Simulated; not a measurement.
**PbSe2: how the settings move a single-point run**

How sensitive is a single-point run of PbSe2 to its settings? A reference run comes first, then six runs with altered input. The cell is built on a prototype (fluorite) and needn't be the phase found in nature.

Program: an electronic-structure code. Level of theory: reference: DFT, PBE, plane waves, PAW. These are calculated values, not measurements.

4 further runs of the same task are left out: 4 that didn't finish.

**1. The system as given**

It takes space group Fm-3m (No. 225, cubic). The conventional cell has a = 7.073 Å, b = 7.073 Å, c = 7.073 Å, α = 90.00°, β = 90.00°, γ = 90.00°. Pb (site symmetry m-3m) has 8 Se at 3.06 Å as nearest neighbours. Around Se (site symmetry -43m) lie 4 Pb at 3.06 Å.

Coordinates:

```cif
data_structure
_symmetry_space_group_name_H-M 'Fm-3m'
_symmetry_Int_Tables_number 225
_cell_length_a 7.0727
_cell_length_b 7.0727
_cell_length_c 7.0727
_cell_angle_alpha 90.000
_cell_angle_beta 90.000
_cell_angle_gamma 90.000
_cell_volume 353.79
loop_
_atom_site_label
_atom_site_type_symbol
_atom_site_symmetry_multiplicity
_atom_site_Wyckoff_symbol
_atom_site_fract_x
_atom_site_fract_y
_atom_site_fract_z
_atom_site_occupancy
Pb1 Pb 4 a 0.00000 0.00000 0.00000 1
Se1 Se 8 c 0.25000 0.75000 0.75000 1
```

**2. Reference**

input.yaml reads:

```yaml
crystal:
  lattice:
    - [0.0, 3.5363334653, 3.5363334653]
    - [3.5363334653, 0.0, 3.5363334653]
    - [3.5363334653, 3.5363334653, 0.0]
  atoms:
    - { symbol: Pb, position: [0.0, 0.0, 0.0] }
    - { symbol: Se, position: [0.25, 0.25, 0.25] }
    - { symbol: Se, position: [0.75, 0.75, 0.75] }
kpoints:
  mp_grid: { grid: [4, 4, 4] }
hamiltonian:
  xc: pbe
scf:
  occupations: { method: fermi_dirac, width: 0.02 }
  n_extra_bands: 4
output:
  forces: true
  stress: true
  eigenvalues: true
```

The run is started by

```console
$ dft run input.yaml --threads 4 --pin off --max-ram 3686MiB --backend cpu --events-out ev --progress --plain --runs-dir out
```

The main lines of its log:

```text
[...]
Basis set: ecut = 420 eV, 1759 PW (Γ), exchange–correlation on 72×72×72 points (8 copies of the dense FFT grid, shifted against one another)
[...]
k-points: 8 of 64
[...]
SCF iter   1: F=—  HF=-22844.188864 eV  |F-HF|=—  |Δ(HF+E_count)|=         —  Δρ=2.08e-3  dr2=1.92e-3  ethr=1.77e-3  ⟨swp⟩=6.4  Hψ=895  notcnv=0
preconditioner: auto → LDOS  [metal: Δε(μ)=0.018 eV  Ē_g=12.590 eV  σ=0.020 eV  W_gap=0.22  n_scr=14 (ndim 8)  ℏωp=20.1 eV  f_vac=0.096  D(μ)=13.48/eV (n_scr^D=180)  β→1.0]
SCF iter   2: F=—  HF=-22844.188230 eV  |F-HF|=—  |Δ(HF+E_count)|=   6.33e-4  Δρ=5.60e-4  dr2=1.53e-4  ethr=4.17e-6  ⟨swp⟩=2.2  Hψ=498  notcnv=0
[...]
SCF iter   5: F=—  HF=-22844.188229 eV  |F-HF|=—  |Δ(HF+E_count)|=   2.89e-6  Δρ=1.69e-5  dr2=2.69e-7  ethr=2.89e-9  ⟨swp⟩=2.0  Hψ=400  notcnv=0
SCF iter   6: F=-22844.188229 eV  HF=-22844.188229 eV  |F-HF|=1.16e-8  |Δ(HF+E_count)|=   9.96e-8  Δρ=4.56e-6  dr2=1.93e-8  ethr=2.17e-10  ⟨swp⟩=5.5  Hψ=944  notcnv=0
[...]
SCF converged after 6 iterations
Free energy (F): -22844.188229 eV
[...]
E sigma→0 (E₀):  -22844.180590 eV
[...]
Fermi energy:    7.063912 eV
[...]
  P = ⅓ Tr σ = 1.2566 GPa (12.566 kbar)
[...]
```

Run time: 1.7 s. Hardware: 4 threads of an x86-64 CPU, shared host; peak memory 0.39 GiB.

**3. Changing settings: mixing.ndim 2**

Changes to input.yaml since step 2:

```diff
@@ -16,2 +16,4 @@
   n_extra_bands: 4
+  mixing: { ndim: 2 }
+  max_iter: 62
 output:
```

The run is started by

```console
$ dft run input.yaml --threads 4 --pin off --max-ram 3686MiB --backend cpu --events-out ev --progress --plain --runs-dir out
```

What it wrote, shortened:

```text
Warning: RAYON_NUM_THREADS=4 ignored (pool sized by the plan → 4); use --threads N
scf.n_extra_bands = 4 over 23 filled bands (N_el = 46.0): the run solves 27 bands
[...]
Pseudopotentials: kind: paw
Pseudopotential: Pb, paw, valence charge 14, recommended cutoff 420 eV (normal), Pb.paw
Pseudopotential: Se, paw, valence charge 16, recommended cutoff 420 eV (normal), Se.paw
Functional definition: PBE
[...]
Crystal: 3 atoms, lattice volume = 88.448 Å³
Basis set: ecut = 420 eV, 1759 PW (Γ), exchange–correlation on 72×72×72 points (8 copies of the dense FFT grid, shifted against one another)
Bands: 27, of which v1, the nominal top of the filled ones, is band 23 counted from 1 (22 counted from 0)
Symmetry: 48 space group operations
Space group: Fm-3m (ITA 225), of the structure as read, at distance tolerance 4.5e-5 Å
k-points: 8 of 64
[...]
SCF iter   1: F=—  HF=-22844.188864 eV  |F-HF|=—  |Δ(HF+E_count)|=         —  Δρ=2.08e-3  dr2=1.92e-3  ethr=1.77e-3  ⟨swp⟩=6.4  Hψ=895  notcnv=0
[...]
SCF iter   7: F=-22844.188229 eV  HF=-22844.188229 eV  |F-HF|=1.22e-8  |Δ(HF+E_count)|=   6.17e-9  Δρ=4.47e-6  dr2=2.89e-8  ethr=8.62e-11  ⟨swp⟩=4.0  Hψ=795  notcnv=0
[...]
SCF converged after 7 iterations
Free energy (F): -22844.188229 eV
[...]
E sigma→0 (E₀):  -22844.180590 eV
Entropy (-TS):   -0.015280 eV (-5.093 meV/atom)
Fermi energy:    7.063882 eV
[...]
--- Forces (eV/Å), atoms counted from 1 ---
  atom   1  Pb     0.00000000    -0.00000000     0.00000000
  atom   2  Se    -0.00000000    -0.00000000     0.00000000
  atom   3  Se    -0.00000000     0.00000000     0.00000000
[...]
--- Stress (GPa, compression-positive) ---
        1.256504       0.000000      -0.000000
        0.000000       1.256504       0.000000
       -0.000000      -0.000000       1.256504
  P = ⅓ Tr σ = 1.2565 GPa (12.565 kbar)
--- Band table (eV; the first three rows and the last of 8) ---
  k-point 0: bands = ["-40.0677", "-40.0677", "-40.0677", "-40.0671", "-40.0671", "-40.0671", "-40.0665", "-40.0665", "-40.0642", "-40.0642", "-9.0656", "-9.0656", "-9.0656", "-9.0248", "-9.0248", "-6.2191", "-4.0176", "1.6220", "4.9929", "4.9929", "4.9929", "6.1599", "6.1599", "6.1599", [...]
[...]
```

Run time: 3 s. Hardware: 4 threads of an x86-64 CPU, shared host; peak memory 0.39 GiB.

The changed mixing doesn't alter the result here (within 0.5 meV/atom). Cost: 7 SCF cycles against 6, 3 s against 1.7 s.

**4. Changing settings: exchange pbe, correlation pbe, coeff 0.1**

Changes to input.yaml since step 2:

```diff
@@ -12,3 +12,3 @@
 hamiltonian:
-  xc: pbe
+  xc: { exchange: pbe, correlation: pbe, exx: { coeff: 0.1 } }
 scf:
```

The run is started by

```console
$ dft run input.yaml --threads 4 --pin off --max-ram 3686MiB --backend cpu --events-out ev --progress --plain --runs-dir out
```

What it wrote, shortened:

```text
Warning: output.stress: scf.convergence.dr2_threshold = 1e-7 eV (the SCF's general default) is looser than the 3e-10 eV advised for a printed stress (1e-10 eV for each atom of the cell: 3). What an SCF threshold leaves in a stress goes as its square root, and in the free energy as the [...]
Warning: output.stress: scf.exx.energy_threshold = 1e-6 eV is looser than the 3e-8 eV advised for a stress under a hybrid functional (1e-8 eV for each atom of the cell: 3). Every SCF of the exchange loop can meet its threshold on dr2 while the loop round them stops early: no threshold on [...]
Warning: RAYON_NUM_THREADS=4 ignored (pool sized by the plan → 4); use --threads N
scf.n_extra_bands = 4 over 23 filled bands (N_el = 46.0): the run solves 27 bands
[...]
[... 3 set-up lines as earlier in the session ...]
Functional definition: unnamed
[...]
Crystal: 3 atoms, lattice volume = 88.448 Å³
Basis set: ecut = 420 eV, 1759 PW (Γ), exchange–correlation on 72×72×72 points (8 copies of the dense FFT grid, shifted against one another)
[...]
Frozen-core exchange: fock
[...]
SCF iter   7: F=-22845.222298 eV  HF=-22845.222298 eV  |F-HF|=1.28e-9  |Δ(HF+E_count)|=   1.33e-7  Δρ=9.26e-7  dr2=1.02e-8  ethr=1.00e-12  ⟨swp⟩=3.9  Hψ=464  notcnv=0
[...]
hybrid outer 3: dexx = +4.803e-6 eV, tail = 2.44e-8 eV, Δε = 1.32e-2 eV (about 5.46e-4 eV left of the loop's levels)
hybrid SCF converged: 3 outer / 15 inner (+9 warm-up), last move |dexx| = 4.80e-6 eV, tail = 2.44e-8 eV
Stability not checked: this state was not tested for a lower state beside it, because the functional holds exact exchange (a hybrid, or Hartree-Fock), whose exchange loop this test does not read (fock_operator; see scf.lower_state_search)
Free energy (F): -22845.222298 eV
Frozen-core exchange: fock
[...]
E sigma→0 (E₀):  -22845.218451 eV
Entropy (-TS):   -0.007694 eV (-2.565 meV/atom)
Fermi energy:    6.968218 eV
[...]
--- Forces (eV/Å), atoms counted from 1 ---
  atom   1  Pb    -0.00000000     0.00000000     0.00000000
  atom   2  Se     0.00000000    -0.00000000     0.00000000
  atom   3  Se     0.00000000    -0.00000000     0.00000000
[...]
--- Stress (GPa, compression-positive) ---
        0.913125      -0.000000      -0.000000
       -0.000000       0.913125       0.000000
        0.000000       0.000000       0.913125
  P = ⅓ Tr σ = 0.9131 GPa (9.131 kbar)
--- Band table (eV; the first three rows and the last of 8) ---
[... band rows left out ...]
[...]
```

Wall time 44 s (4 threads of an x86-64 CPU, shared host); peak memory 1.2 GiB.

Total energies don't compare across a change of functional; the pressure goes from 1.3 to 0.9 GPa. Cost: 24 SCF cycles against 6, 44 s against 1.7 s.

**5. Changing settings: exchange pbe, correlation pbe, coeff 0.05, omega 0.2078**

Changes to input.yaml since step 2:

```diff
@@ -12,3 +12,6 @@
 hamiltonian:
-  xc: pbe
+  xc:
+    exchange: pbe
+    correlation: pbe
+    exx: { coeff: 0.05, omega: 0.2078 }
 scf:
```

The run is started by

```console
$ dft run input.yaml --threads 4 --pin off --max-ram 3686MiB --backend cpu --events-out ev --progress --plain --runs-dir out
```

What it wrote, shortened:

```text
Warning: output.stress: scf.convergence.dr2_threshold = 1e-7 eV (the SCF's general default) is looser than the 3e-10 eV advised for a printed stress (1e-10 eV for each atom of the cell: 3). What an SCF threshold leaves in a stress goes as its square root, and in the free energy as the [...]
Warning: output.stress: scf.exx.energy_threshold = 1e-6 eV is looser than the 3e-8 eV advised for a stress under a hybrid functional (1e-8 eV for each atom of the cell: 3). Every SCF of the exchange loop can meet its threshold on dr2 while the loop round them stops early: no threshold on [...]
Warning: RAYON_NUM_THREADS=4 ignored (pool sized by the plan → 4); use --threads N
scf.n_extra_bands = 4 over 23 filled bands (N_el = 46.0): the run solves 27 bands
[...]
[... 4 set-up lines as earlier in the session ...]
[...]
Crystal: 3 atoms, lattice volume = 88.448 Å³
Basis set: ecut = 420 eV, 1759 PW (Γ), exchange–correlation on 72×72×72 points (8 copies of the dense FFT grid, shifted against one another)
[...]
hybrid outer 1: dexx = +6.569e-5 eV, tail = 1.63e-7 eV
[...]
Frozen-core exchange: fock
[...]
SCF iter   2: F=-22845.372956 eV  HF=-22845.372956 eV  |F-HF|=9.79e-9  |Δ(HF+E_count)|=   1.52e-8  Δρ=2.70e-6  dr2=6.46e-9  ethr=4.40e-11  ⟨swp⟩=3.9  Hψ=557  notcnv=0
[...]
hybrid outer 2: dexx = +1.754e-9 eV, tail = 1.64e-8 eV, Δε = 1.10e-4 eV (about 5.85e-5 eV left of the loop's levels)
hybrid SCF converged: 2 outer / 10 inner (+9 warm-up), last move |dexx| = 1.75e-9 eV, tail = 1.64e-8 eV
Stability not checked: this state was not tested for a lower state beside it, because the functional holds exact exchange (a hybrid, or Hartree-Fock), whose exchange loop this test does not read (fock_operator; see scf.lower_state_search)
Free energy (F): -22845.372956 eV
Frozen-core exchange: fock
[...]
E sigma→0 (E₀):  -22845.365356 eV
Entropy (-TS):   -0.015200 eV (-5.067 meV/atom)
Fermi energy:    7.003336 eV
[...]
--- Forces (eV/Å), atoms counted from 1 ---
  atom   1  Pb     0.00000000    -0.00000000    -0.00000000
  atom   2  Se    -0.00000000    -0.00000000    -0.00000000
  atom   3  Se     0.00000000    -0.00000000     0.00000000
[...]
--- Stress (GPa, compression-positive) ---
        0.922002      -0.000000       0.000000
       -0.000000       0.922002       0.000000
       -0.000000       0.000000       0.922002
  P = ⅓ Tr σ = 0.9220 GPa (9.220 kbar)
--- Band table (eV; the first three rows and the last of 8) ---
[... band rows left out ...]
[...]
```

Wall time 29 s (4 threads of an x86-64 CPU, shared host); peak memory 1.2 GiB.

A change of functional puts the total energy on another scale; the pressure goes from 1.3 to 0.9 GPa. Cost: 19 SCF cycles against 6, 29 s against 1.7 s.

(Part 1 of 2 ends here.)
